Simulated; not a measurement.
# CdO2: a trial structure relaxed, part 2 of 3

Where does this trial cell of CdO2 go when cell and atoms are let free?

DFT PBE, scalar-relativistic, plane waves, PAW. Earlier steps stand in the parts before.

## (4) Rough relaxation on the coarse mesh

Contents of input.yaml:

```yaml
crystal:
  lattice:
    - [4.5881008, 0.0, 0.0]
    - [0.0, 4.8234138, 0.0]
    - [0.0, 0.0, 4.28147977]
  atoms:
    - { symbol: Cd, position: [0.0, 0.56504873, 0.94863924] }
    - { symbol: Cd, position: [0.5, 0.43495127, 0.44863924] }
    - { symbol: O, position: [0.82428429, 0.16618345, 0.29477605] }
    - { symbol: O, position: [0.67571571, 0.83381655, 0.79477605] }
    - { symbol: O, position: [0.32428429, 0.83381655, 0.79477605] }
    - { symbol: O, position: [0.17571571, 0.16618345, 0.29477605] }
basis:
  ecutwfc: 420
kpoints:
  mp_grid: { grid: [4, 4, 4] }
hamiltonian:
  xc: pbe
scf:
  occupations: { method: gaussian, width: 0.1 }
  lower_state_search: "off"
output:
  forces: true
  stress: true
  eigenvalues: true
relax:
  adjacent_minimum: "off"
  f_tol: 0.04
  max_steps: 70
  cell: { stress_tol: 0.4 }
```

Launch:

```sh
> dft run input.yaml --threads 1 --pin off --max-ram 2560MiB --backend cpu --events-out ev --progress --plain --runs-dir out
```

Standard output:

```text
Warning: RAYON_NUM_THREADS=1 ignored (pool sized by the plan → 1); use --threads N
Engine: dft, x86_64-unknown-linux-gnu
Pseudopotentials: kind: paw
Pseudopotential: Cd, paw, valence charge 20, recommended cutoff 420 eV (normal), Cd.paw
Pseudopotential: O, paw, valence charge 6, recommended cutoff 420 eV (normal), O.paw
Functional definition: PBE
  parameter kappa = 0.804
  parameter beta = 0.06672455060314922
  exchange = pbe_x(kappa = kappa, mu = beta*pi^2/3)
  correlation = pbe_c(beta = beta)
Crystal: 6 atoms, lattice volume = 94.750 Å³
Basis set: ecut = 420 eV, 1861 PW (Γ), exchange–correlation on 64×72×60 points (8 copies of the dense FFT grid, shifted against one another)
Bands: 39, of which v1, the nominal top of the filled ones, is band 32 counted from 1 (31 counted from 0)
Symmetry: 4 space group operations
Space group: Pmn21 (ITA 31), of the structure as read, at distance tolerance 4.6e-5 Å
k-points: 27 of 64 (time reversal used)
Non-local potential: Cd, projectors of the file, l = 0: 3, l = 1: 2, l = 2: 2, l = 3: 1
Non-local potential: O, projectors of the file, l = 0: 2, l = 1: 2, l = 2: 1
PAW form: soft (Blöchl's): semilocal exchange-correlation on the pseudo side does not see the compensation charge
PAW one-centre angular grid: Cd, 590 points (default); XC on 64 Gauss nodes
PAW one-centre angular grid: O, 110 points (default); XC on 64 Gauss nodes
Initial density: superposition of atomic densities (neutral atoms: chi_scale 0, normalization atom), corrected by the library's trained network
Initial wavefunctions: pseudopotential atomic-orbital guess
Functional: x = pbe(κ = 0.804, μ = 0.2195149727645171), c = pbe(β = 0.06672455060314922)
SCF iter   1: F=—  HF=-18767.205397 eV  |F-HF|=—  |Δ(HF+E_count)|=         —  Δρ=1.15e-2  dr2=4.41e-2  ethr=1.77e-3  ⟨swp⟩=6.2  Hψ=3985  notcnv=0
preconditioner: auto → LDOS  [metal: Δε(μ)=0.041 eV  Ē_g=11.698 eV  σ=0.100 eV  W_gap=0.22  n_scr=26 (ndim 8)  ℏωp=26.4 eV  f_vac=0.134  D(μ)=1.61/eV (n_scr^D=6)  β→1.0]
SCF iter   2: F=—  HF=-18767.200670 eV  |F-HF|=—  |Δ(HF+E_count)|=   4.73e-3  Δρ=4.75e-3  dr2=1.61e-2  ethr=6.89e-5  ⟨swp⟩=2.0  Hψ=2030  notcnv=0  defer=13
SCF iter   3: F=—  HF=-18767.196273 eV  |F-HF|=—  |Δ(HF+E_count)|=   4.40e-3  Δρ=1.09e-3  dr2=1.16e-3  ethr=2.52e-5  ⟨swp⟩=2.0  Hψ=1650  notcnv=0  defer=13
SCF iter   4: F=—  HF=-18767.196010 eV  |F-HF|=—  |Δ(HF+E_count)|=   2.63e-4  Δρ=1.67e-4  dr2=1.30e-5  ethr=1.81e-6  ⟨swp⟩=2.9  Hψ=1760  notcnv=0  defer=13
SCF iter   5: F=—  HF=-18767.195828 eV  |F-HF|=—  |Δ(HF+E_count)|=   1.82e-4  Δρ=3.74e-5  dr2=6.76e-7  ethr=2.03e-8  ⟨swp⟩=2.0  Hψ=1611  notcnv=0  defer=13
SCF iter   6: F=—  HF=-18767.195829 eV  |F-HF|=—  |Δ(HF+E_count)|=   6.66e-7  Δρ=1.37e-5  dr2=1.24e-7  ethr=1.56e-10  ⟨swp⟩=8.4  Hψ=4382  notcnv=0
SCF iter   7: F=-18767.195829 eV  HF=-18767.195829 eV  |F-HF|=3.67e-9  |Δ(HF+E_count)|=   5.82e-9  Δρ=2.44e-6  dr2=2.58e-9  ethr=1.56e-10  ⟨swp⟩=4.0  Hψ=3433  notcnv=0
SCF 1 converged in 7 iterations: F = -18767.195829 eV  dr2 = 2.58e-9
relax step   1: F+E_penalty+E_count = -18767.19582862 eV  Δ(F+E_penalty+E_count) = +0.000e0 eV  max|allowed force component| = 2.237e0 eV/Å  Δτ_max = 0.0000 Å  P = -0.244 GPa  Ω = 94.750 Å³  (7 SCF iters, dr2 threshold 1.00e-7 eV, accepted)
Crystal: 6 atoms, lattice volume = 99.824 Å³
Basis set: ecut = 420 eV, 1935 PW (Γ), exchange–correlation on 64×72×60 points (8 copies of the dense FFT grid, shifted against one another)
Initial density: handed on by an earlier stage of this run
Initial wavefunctions: those handed on with the density
iter 1 solved again at ethr=1.98e-3 eV; its pass at ethr=3.10e-3 eV (dr2=1.27e0 eV) is discarded
SCF iter   1: F=—  HF=-18768.459707 eV  |F-HF|=—  |Δ(HF+E_count)|=         —  Δρ=6.20e-2  dr2=1.27e0  ethr=1.98e-3  ⟨swp⟩=1.0  Hψ=5482  notcnv=0
preconditioner: auto → Resta (q_TF=auto, 2.533 Å⁻¹)  ε∞=5.6  [insulator: Δε(μ)=0.678 eV  Ē_g=11.994 eV  σ=0.100 eV  W_gap=1.00  n_scr=26 (ndim 8)  ℏωp=25.7 eV  f_vac=0.196  D(μ)=0.00/eV (n_scr^D=0)  ε∞_Penn≈5.6]
SCF iter   2: F=—  HF=-18768.197730 eV  |F-HF|=—  |Δ(HF+E_count)|=   2.62e-1  Δρ=2.71e-2  dr2=1.89e-1  ethr=1.98e-3  ⟨swp⟩=2.1  Hψ=1439  notcnv=0
SCF iter   3: F=—  HF=-18768.183440 eV  |F-HF|=—  |Δ(HF+E_count)|=   1.43e-2  Δρ=7.96e-3  dr2=2.39e-2  ethr=2.95e-4  ⟨swp⟩=2.0  Hψ=1681  notcnv=0  defer=43
SCF iter   4: F=—  HF=-18768.185110 eV  |F-HF|=—  |Δ(HF+E_count)|=   1.67e-3  Δρ=1.94e-3  dr2=2.14e-3  ethr=3.74e-5  ⟨swp⟩=2.4  Hψ=1431  notcnv=0  defer=43
SCF iter   5: F=—  HF=-18768.185659 eV  |F-HF|=—  |Δ(HF+E_count)|=   5.49e-4  Δρ=3.74e-4  dr2=2.00e-4  ethr=3.34e-6  ⟨swp⟩=2.9  Hψ=1740  notcnv=0  defer=43
SCF iter   6: F=—  HF=-18768.185507 eV  |F-HF|=—  |Δ(HF+E_count)|=   1.51e-4  Δρ=1.73e-4  dr2=3.37e-5  ethr=3.13e-7  ⟨swp⟩=2.0  Hψ=1528  notcnv=0  defer=43
SCF iter   7: F=—  HF=-18768.185530 eV  |F-HF|=—  |Δ(HF+E_count)|=   2.29e-5  Δρ=4.86e-5  dr2=2.13e-6  ethr=5.26e-8  ⟨swp⟩=2.0  Hψ=1695  notcnv=0  defer=43
SCF iter   8: F=-18768.185533 eV  HF=-18768.185532 eV  |F-HF|=3.55e-7  |Δ(HF+E_count)|=   2.51e-6  Δρ=1.21e-5  dr2=1.82e-7  ethr=9.37e-10  ⟨swp⟩=9.1  Hψ=4380  notcnv=0
SCF 2 converged in 8 iterations: F = -18768.185533 eV  dr2 = 1.82e-7
relax step   2: F+E_penalty+E_count = -18768.18553281 eV  Δ(F+E_penalty+E_count) = -9.897e-1 eV  max|allowed force component| = 7.863e-1 eV/Å  Δτ_max = 0.1784 Å  P = +0.047 GPa  Ω = 99.824 Å³  energy of the carried Pulay correction = -1.787e-2 eV  (8 SCF iters, dr2 threshold 6.00e-7 eV, accepted)
Crystal: 6 atoms, lattice volume = 99.727 Å³
Basis set: ecut = 420 eV, 1951 PW (Γ), exchange–correlation on 64×72×60 points (8 copies of the dense FFT grid, shifted against one another)
iter 1 solved again at ethr=8.27e-5 eV; its pass at ethr=3.10e-3 eV (dr2=5.29e-2 eV) is discarded
SCF iter   1: F=—  HF=-18768.412163 eV  |F-HF|=—  |Δ(HF+E_count)|=         —  Δρ=1.18e-2  dr2=5.32e-2  ethr=8.27e-5  ⟨swp⟩=1.4  Hψ=5717  notcnv=0
preconditioner: auto → Resta (q_TF=auto, 2.534 Å⁻¹)  ε∞=5.6  [insulator: Δε(μ)=0.334 eV  Ē_g=12.043 eV  σ=0.100 eV  W_gap=0.98  n_scr=26 (ndim 8)  ℏωp=25.8 eV  f_vac=0.197  D(μ)=0.05/eV (n_scr^D=0)  ε∞_Penn≈5.6]
SCF iter   2: F=—  HF=-18768.404079 eV  |F-HF|=—  |Δ(HF+E_count)|=   8.08e-3  Δρ=5.62e-3  dr2=9.78e-3  ethr=8.27e-5  ⟨swp⟩=2.0  Hψ=1597  notcnv=0
SCF iter   3: F=—  HF=-18768.404115 eV  |F-HF|=—  |Δ(HF+E_count)|=   3.55e-5  Δρ=1.48e-3  dr2=1.30e-3  ethr=1.53e-5  ⟨swp⟩=2.1  Hψ=1573  notcnv=0
SCF iter   4: F=—  HF=-18768.404194 eV  |F-HF|=—  |Δ(HF+E_count)|=   7.96e-5  Δρ=4.02e-4  dr2=9.53e-5  ethr=2.02e-6  ⟨swp⟩=2.1  Hψ=1310  notcnv=0
SCF iter   5: F=—  HF=-18768.403736 eV  |F-HF|=—  |Δ(HF+E_count)|=   4.59e-4  Δρ=9.71e-5  dr2=8.25e-6  ethr=1.49e-7  ⟨swp⟩=2.0  Hψ=1558  notcnv=0
SCF iter   6: F=—  HF=-18768.403741 eV  |F-HF|=—  |Δ(HF+E_count)|=   5.61e-6  Δρ=3.63e-5  dr2=1.36e-6  ethr=1.29e-8  ⟨swp⟩=2.0  Hψ=1777  notcnv=0
SCF iter   7: F=-18768.403742 eV  HF=-18768.403742 eV  |F-HF|=1.20e-7  |Δ(HF+E_count)|=   1.08e-6  Δρ=7.24e-6  dr2=7.95e-8  ethr=9.37e-10  ⟨swp⟩=5.8  Hψ=4476  notcnv=0
SCF 3 converged in 7 iterations: F = -18768.403742 eV  dr2 = 7.95e-8
relax step   3: F+E_penalty+E_count = -18768.40374249 eV  Δ(F+E_penalty+E_count) = -2.182e-1 eV  max|allowed force component| = 4.865e-1 eV/Å  Δτ_max = 0.0351 Å  P = -0.460 GPa  Ω = 99.727 Å³  energy of the carried Pulay correction = -1.754e-2 eV  (7 SCF iters, dr2 threshold 6.00e-7 eV, accepted)
[... from here on, the SCF cycles and remarks between the steps are left out ...]
relax step   4: F+E_penalty+E_count = -18768.64781661 eV  Δ(F+E_penalty+E_count) = -2.441e-1 eV  max|allowed force component| = 7.373e-1 eV/Å  Δτ_max = 0.1270 Å  P = +0.025 GPa  Ω = 98.297 Å³  energy of the carried Pulay correction = -1.259e-2 eV  (7 SCF iters, dr2 threshold 6.00e-7 eV, accepted)
relax step   5: F+E_penalty+E_count = -18768.99468027 eV  Δ(F+E_penalty+E_count) = -3.469e-1 eV  max|allowed force component| = 8.126e-1 eV/Å  Δτ_max = 0.1717 Å  P = -2.508 GPa  Ω = 95.662 Å³  energy of the carried Pulay correction = -3.283e-3 eV  (7 SCF iters, dr2 threshold 6.00e-7 eV, accepted)
relax step   6: F+E_penalty+E_count = -18769.35081655 eV  Δ(F+E_penalty+E_count) = -3.561e-1 eV  max|allowed force component| = 1.022e0 eV/Å  Δτ_max = 0.1935 Å  P = -1.508 GPa  Ω = 91.276 Å³  energy of the carried Pulay correction = +1.280e-2 eV  (7 SCF iters, dr2 threshold 6.00e-7 eV, accepted)
relax step   7: F+E_penalty+E_count = -18769.52029259 eV  Δ(F+E_penalty+E_count) = -1.695e-1 eV  max|allowed force component| = 3.594e-1 eV/Å  Δτ_max = 0.1942 Å  P = +2.210 GPa  Ω = 88.310 Å³  energy of the carried Pulay correction = +2.412e-2 eV  (7 SCF iters, dr2 threshold 6.00e-7 eV, accepted)
relax step   8: F+E_penalty+E_count = -18769.81694120 eV  Δ(F+E_penalty+E_count) = -2.966e-1 eV  max|allowed force component| = 3.136e-1 eV/Å  Δτ_max = 0.2000 Å  P = +3.056 GPa  Ω = 89.425 Å³  energy of the carried Pulay correction = +1.982e-2 eV  (7 SCF iters, dr2 threshold 6.00e-7 eV, accepted)
relax step   9: F+E_penalty+E_count = -18769.99674691 eV  Δ(F+E_penalty+E_count) = -1.798e-1 eV  max|allowed force component| = 3.203e-1 eV/Å  Δτ_max = 0.1853 Å  P = -1.812 GPa  Ω = 93.076 Å³  energy of the carried Pulay correction = +6.111e-3 eV  (7 SCF iters, dr2 threshold 6.00e-7 eV, accepted)
relax step  10: F+E_penalty+E_count = -18770.10366738 eV  Δ(F+E_penalty+E_count) = -1.069e-1 eV  max|allowed force component| = 1.626e-1 eV/Å  Δτ_max = 0.0922 Å  P = -0.571 GPa  Ω = 88.957 Å³  energy of the carried Pulay correction = +2.162e-2 eV  (7 SCF iters, dr2 threshold 6.00e-7 eV, accepted)
relax step  11: F+E_penalty+E_count = -18770.25186033 eV  Δ(F+E_penalty+E_count) = -1.482e-1 eV  max|allowed force component| = 2.768e-1 eV/Å  Δτ_max = 0.0911 Å  P = -1.189 GPa  Ω = 84.975 Å³  energy of the carried Pulay correction = +3.729e-2 eV  (7 SCF iters, dr2 threshold 6.00e-7 eV, accepted)
relax step  12: F+E_penalty+E_count = -18770.51039907 eV  Δ(F+E_penalty+E_count) = -2.585e-1 eV  max|allowed force component| = 3.719e-1 eV/Å  Δτ_max = 0.1160 Å  P = -2.139 GPa  Ω = 81.387 Å³  energy of the carried Pulay correction = +5.201e-2 eV  (7 SCF iters, dr2 threshold 6.00e-7 eV, accepted)
relax step  13: F+E_penalty+E_count = -18770.79919423 eV  Δ(F+E_penalty+E_count) = -2.888e-1 eV  max|allowed force component| = 4.685e-1 eV/Å  Δτ_max = 0.0896 Å  P = -0.480 GPa  Ω = 77.040 Å³  energy of the carried Pulay correction = +7.069e-2 eV  (7 SCF iters, dr2 threshold 6.00e-7 eV, accepted)
relax step  14: F+E_penalty+E_count = -18770.82996900 eV  Δ(F+E_penalty+E_count) = -3.077e-2 eV  max|allowed force component| = 8.491e-1 eV/Å  Δτ_max = 0.1163 Å  P = +3.420 GPa  Ω = 74.669 Å³  energy of the carried Pulay correction = +8.128e-2 eV  (7 SCF iters, dr2 threshold 6.00e-7 eV, accepted)
relax step  15: F+E_penalty+E_count = -18770.88545500 eV  Δ(F+E_penalty+E_count) = -5.549e-2 eV  max|allowed force component| = 4.952e-1 eV/Å  Δτ_max = 0.1126 Å  P = -1.065 GPa  Ω = 79.364 Å³  energy of the carried Pulay correction = +6.059e-2 eV  (7 SCF iters, dr2 threshold 6.00e-7 eV, accepted)
relax step  16: F+E_penalty+E_count = -18770.94444581 eV  Δ(F+E_penalty+E_count) = -5.899e-2 eV  max|allowed force component| = 7.446e-3 eV/Å  Δτ_max = 0.0753 Å  P = -0.031 GPa  Ω = 77.432 Å³  energy of the carried Pulay correction = +6.897e-2 eV  (6 SCF iters, dr2 threshold 6.00e-7 eV, accepted)
relax step  17: F+E_penalty+E_count = -18770.94529256 eV  Δ(F+E_penalty+E_count) = -8.468e-4 eV  max|allowed force component| = 1.296e-2 eV/Å  Δτ_max = 0.0089 Å  P = +0.163 GPa  Ω = 77.296 Å³  energy of the carried Pulay correction = +6.956e-2 eV  (6 SCF iters, dr2 threshold 6.00e-7 eV, accepted)
relax step  18: F+E_penalty+E_count = -18770.94635565 eV  Δ(F+E_penalty+E_count) = -1.063e-3 eV  max|allowed force component| = 2.403e-3 eV/Å  Δτ_max = 0.0046 Å  P = -0.003 GPa  Ω = 77.432 Å³  energy of the carried Pulay correction = +6.896e-2 eV  (5 SCF iters, dr2 threshold 6.00e-7 eV, accepted)
relax step  19: F+E_penalty+E_count = -18770.92466166 eV  Δ(F+E_penalty+E_count) = +2.169e-2 eV  max|allowed force component| = 3.376e-3 eV/Å  Δτ_max = 0.0000 Å  P = -0.458 GPa  Ω = 77.432 Å³  stress off target by 6.07e-1 GPa  SCF on the basis re-selected at this cell (its energy is not comparable with the rows above)  (6 SCF iters)
relax step  20: F+E_penalty+E_count = -18770.92639320 eV  Δ(F+E_penalty+E_count) = -1.732e-3 eV  max|allowed force component| = 1.964e-3 eV/Å  Δτ_max = 0.0006 Å  P = +0.072 GPa  Ω = 77.142 Å³  energy of the carried Pulay correction = +1.105e-3 eV  (4 SCF iters, dr2 threshold 6.00e-7 eV, accepted)
iter 1 solved again at ethr=6.52e-8 eV; its pass at ethr=3.10e-3 eV (dr2=4.17e-5 eV) is discarded
SCF iter   1: F=—  HF=-18770.925466 eV  |F-HF|=—  |Δ(HF+E_count)|=         —  Δρ=4.99e-5  dr2=5.43e-7  ethr=6.52e-8  ⟨swp⟩=3.0  Hψ=6273  notcnv=0
preconditioner: auto → Resta (q_TF=auto, 2.645 Å⁻¹)  ε∞=5.9  [insulator: Δε(μ)=0.256 eV  Ē_g=13.188 eV  σ=0.100 eV  W_gap=0.93  n_scr=28 (ndim 8)  ℏωp=29.3 eV  f_vac=0.080  D(μ)=0.12/eV (n_scr^D=0)  ε∞_Penn≈5.9]
SCF iter   2: F=—  HF=-18770.925402 eV  |F-HF|=—  |Δ(HF+E_count)|=   6.37e-5  Δρ=2.60e-5  dr2=2.10e-7  ethr=8.48e-10  ⟨swp⟩=2.0  Hψ=1698  notcnv=0
SCF iter   3: F=—  HF=-18770.925403 eV  |F-HF|=—  |Δ(HF+E_count)|=   3.39e-7  Δρ=6.63e-6  dr2=3.26e-8  ethr=3.28e-10  ⟨swp⟩=2.1  Hψ=1475  notcnv=0
SCF iter   4: F=—  HF=-18770.925403 eV  |F-HF|=—  |Δ(HF+E_count)|=   4.57e-8  Δρ=2.43e-6  dr2=4.11e-9  ethr=5.10e-11  ⟨swp⟩=2.1  Hψ=1536  notcnv=0
SCF iter   5: F=-18770.925403 eV  HF=-18770.925403 eV  |F-HF|=0.00e0  |Δ(HF+E_count)|=   8.36e-9  Δρ=8.56e-7  dr2=3.77e-10  ethr=6.00e-12  ⟨swp⟩=4.0  Hψ=3183  notcnv=0
SCF 21 converged in 5 iterations: F = -18770.925403 eV  dr2 = 3.77e-10
relax step  21: F+E_penalty+E_count = -18770.92540288 eV  Δ(F+E_penalty+E_count) = +9.903e-4 eV  max|allowed force component| = 1.476e-3 eV/Å  Δτ_max = 0.0000 Å  P = +0.048 GPa  Ω = 77.142 Å³  stress off target by 5.71e-2 GPa  SCF on the basis re-selected at this cell (its energy is not comparable with the rows above)  (5 SCF iters)
basis re-selected at this cell: Δ(F+E_penalty+E_count) = +9.903e-4 eV, ΔP = -0.024 GPa vs the last step (what re-selecting the basis moved, of the pressure what is left beyond the Pulay correction that the steps carried, after the strain that the cell walked since its last selection, with what the two solves' SCF thresholds leave and, on support functions, any second-order correction that the steps lacked; it is no measure of the basis error at this ecutwfc). This SCF's stress stands 5.71e-2 GPa from its target on what of the cell is left free (relax.cell.stress_tol is 4.00e-1 GPa) and its largest allowed force component is 1.48e-3 eV/Å (relax.f_tol is 4.00e-2 eV/Å): within both
SCF converged after 5 iterations
Free energy (F): -18770.925403 eV
Harris-Foulkes:  -18770.925403 eV  (|F-HF|=0.00e0)
Internal energy: -18770.924795 eV  (E = F + TS)
E sigma→0 (E₀):  -18770.925099 eV
Entropy (-TS):   -0.000608 eV (-0.101 meV/atom)
Fermi energy:    10.225879 eV
--- Per-component energies (eV) ---
  E_band       = -890.350510
  E_kinetic    = 1701.519061
  E_local      = -7557.854533  (includes V_loc(G=0)·N_el)
  E_nonlocal   = 265.930038
  E_hartree    = 3370.742669
  E_xc         = -643.508269
  E_vxc        = -813.023209  (∫ρ·V_xc dr)
  E_paw        = -8801.516548  (= ΣΔE_a)
  E_vpaw       = -1228.415408  (= ΣTr[D̂ρ^β])
  E_aug_tail   = 0.009554  (compensation charges beyond the density's cutoff)
  E_ewald      = -7106.246767
  E_smearing   = -0.000608  (= −TS)
  E_closure    = -0.000000  (closes the sum)
  Σ components = -18770.925403   (vs F -18770.925403, Δ=0.00e0)
--- Forces (eV/Å), atoms counted from 1 ---
  atom   1  Cd    -0.00000000     0.00058161    -0.00080734
  atom   2  Cd    -0.00000000    -0.00058161    -0.00080734
  atom   3  O     -0.00147581    -0.00016051     0.00040362
  atom   4  O      0.00147581     0.00016051     0.00040362
  atom   5  O     -0.00147581     0.00016051     0.00040362
  atom   6  O      0.00147581    -0.00016051     0.00040362
  max |Σ_I F_I| component: 2.16e-7 eV/Å
--- Stress (GPa, compression-positive) ---
        0.046709       0.000000      -0.000000
        0.000000       0.039997       0.000000
       -0.000000       0.000000       0.057150
  P = ⅓ Tr σ = 0.0480 GPa (0.480 kbar)
--- Band table (eV; the first three rows and the last of 27) ---
  k-point 0: bands = ["-91.5079", "-91.5077", "-52.6251", "-52.6228", "-52.5997", "-52.5981", "-52.5919", "-52.5907", "-11.5585", "-11.2271", "-5.3479", "-4.9573", "1.0181", "1.0370", "1.9320", "2.1135", "2.2216", "2.3896", "2.5385", "2.6122", "2.6722", "2.6812", "3.8017", "3.9222", "4.2344", "4.5742", "5.5410", "5.8567", "9.1768", "9.7675", "9.8548", "10.1029", "10.9256", "13.1370", "14.5562", "14.6207", "18.1222", "18.3876", "19.6598"]
  k-point 1: bands = ["-91.5078", "-91.5077", "-52.6247", "-52.6231", "-52.5994", "-52.5982", "-52.5924", "-52.5915", "-11.4699", "-11.2335", "-5.3833", "-5.1185", "1.3579", "1.4565", "2.2129", "2.2942", "2.3388", "2.3883", "2.4344", "2.4376", "2.6163", "2.6273", "3.6271", "3.7338", "4.3744", "4.5129", "4.9949", "5.7317", "9.0900", "9.2145", "9.2312", "9.6264", "11.9401", "13.6443", "14.6519", "14.7116", "18.1525", "19.3713", "19.8097"]
  k-point 2: bands = ["-91.5078", "-91.5078", "-52.6239", "-52.6239", "-52.5987", "-52.5987", "-52.5927", "-52.5927", "-11.3102", "-11.3102", "-5.3436", "-5.3436", "1.8712", "1.8712", "2.2050", "2.2050", "2.4319", "2.4319", "2.4947", "2.4947", "2.9082", "2.9082", "3.0625", "3.0625", "4.5060", "4.5060", "5.2244", "5.2244", "8.3301", "8.3301", "9.3686", "9.3686", "13.4494", "13.4494", "14.7518", "14.7518", "18.6354", "18.6354", "19.6071"]
  k-point 26: bands = ["-91.5078", "-91.5078", "-52.6239", "-52.6239", "-52.5990", "-52.5990", "-52.5927", "-52.5927", "-11.1669", "-11.1669", "-5.8352", "-5.8352", "2.0047", "2.0047", "2.0101", "2.0101", "2.1841", "2.1841", "2.5726", "2.5726", "2.5985", "2.5985", "4.5707", "4.5707", "4.8394", "4.8394", "5.5403", "5.5403", "8.4169", "8.4169", "8.8959", "8.8959", "11.7437", "11.7437", "16.0420", "16.0420", "17.4704", "17.4704", "17.7228"]
--- Relaxed structure (19 steps of the walk, 19 accepted, 2 SCFs on fresh bases) ---
  F+E_penalty+E_count = -18770.92540288 eV   max|allowed force component| = 1.476e-3 eV/Å   (the final SCF, on the basis selected at the relaxed cell)
  cell:  # Å, volume = 77.1418 Å³
    - [4.125725533888483, -4.888893614069399e-18, 5.4103386199427533e-17]
    - [-5.139633576671689e-18, 4.9160012074428785, -1.8963419772870112e-32]
    - [5.0487677494214187e-17, -1.683278721132352e-32, 3.8034495308817955]
  atoms:
    - { symbol: Cd, position: [-2.2525875804209303e-17, 0.7499746616318812, 1.179414772687301] }
    - { symbol: Cd, position: [0.5, 0.25002533836811863, 0.679414772687301] }
    - { symbol: O, position: [0.8175204293485886, 0.25000402467604843, 0.17938828365634943] }
    - { symbol: O, position: [0.6824795706514113, 0.7499959753239516, 0.6793882836563494] }
    - { symbol: O, position: [0.31752042934858854, 0.7499959753239516, 0.6793882836563494] }
    - { symbol: O, position: [0.18247957065141154, 0.25000402467604843, 0.17938828365634946] }
```

Run time: 4.5 min. Hardware: 1 thread of AMD EPYC (Zen 3), shared host; peak memory 0.4 GiB.

The steps of the relaxation:

| step | E - E(step 1) (eV/cell) | largest force component (eV/Å) | pressure (GPa) | volume (Å³) |
| --- | --- | --- | --- | --- |
| 1 | 0.0000 | 2.2370 | -0.24 | 94.75 |
| 2 | -0.9897 | 0.7863 | 0.05 | 99.82 |
| 3 | -1.2079 | 0.4865 | -0.46 | 99.73 |
| 4 | -1.4520 | 0.7373 | 0.03 | 98.30 |
| 5 | -1.7989 | 0.8126 | -2.51 | 95.66 |
| 6 | -2.1550 | 1.0224 | -1.51 | 91.28 |
| 7 | -2.3245 | 0.3594 | 2.21 | 88.31 |
| 8 | -2.6211 | 0.3136 | 3.06 | 89.43 |
| 9 | -2.8009 | 0.3203 | -1.81 | 93.08 |
| 10 | -2.9078 | 0.1626 | -0.57 | 88.96 |
| 11 | -3.0560 | 0.2768 | -1.19 | 84.97 |
| 12 | -3.3146 | 0.3719 | -2.14 | 81.39 |
| 13 | -3.6034 | 0.4685 | -0.48 | 77.04 |
| 14 | -3.6341 | 0.8491 | 3.42 | 74.67 |
| 15 | -3.6896 | 0.4952 | -1.06 | 79.36 |
| 16 | -3.7486 | 0.0074 | -0.03 | 77.43 |
| 17 | -3.7495 | 0.0130 | 0.16 | 77.30 |
| 18 | -3.7505 | 0.0024 | 0.00 | 77.43 |
| 19 | -3.7288 | 0.0034 | -0.46 | 77.43 |
| 20 | -3.7306 | 0.0020 | 0.07 | 77.14 |
| 21 | -3.7296 | 0.0015 | 0.05 | 77.14 |

Step 1 is the start. Steps 19, 21 each repeat the geometry before them on a plane-wave basis chosen anew, so the energy can jump there without any move.

|  | before | after | change |
| --- | --- | --- | --- |
| a (Å) | 4.588 | 4.126 | -10.1 % |
| b (Å) | 4.823 | 4.916 | +1.9 % |
| c (Å) | 4.281 | 3.803 | -11.2 % |
| volume (Å³/atom) | 15.79 | 12.86 | -18.6 % |
| shortest distance (Å) | 1.612 | 1.506 | -6.6 % |
| space group (0.01 Å) | Pmn2_1 | Immm | changed |

[end of part 2 of 3]
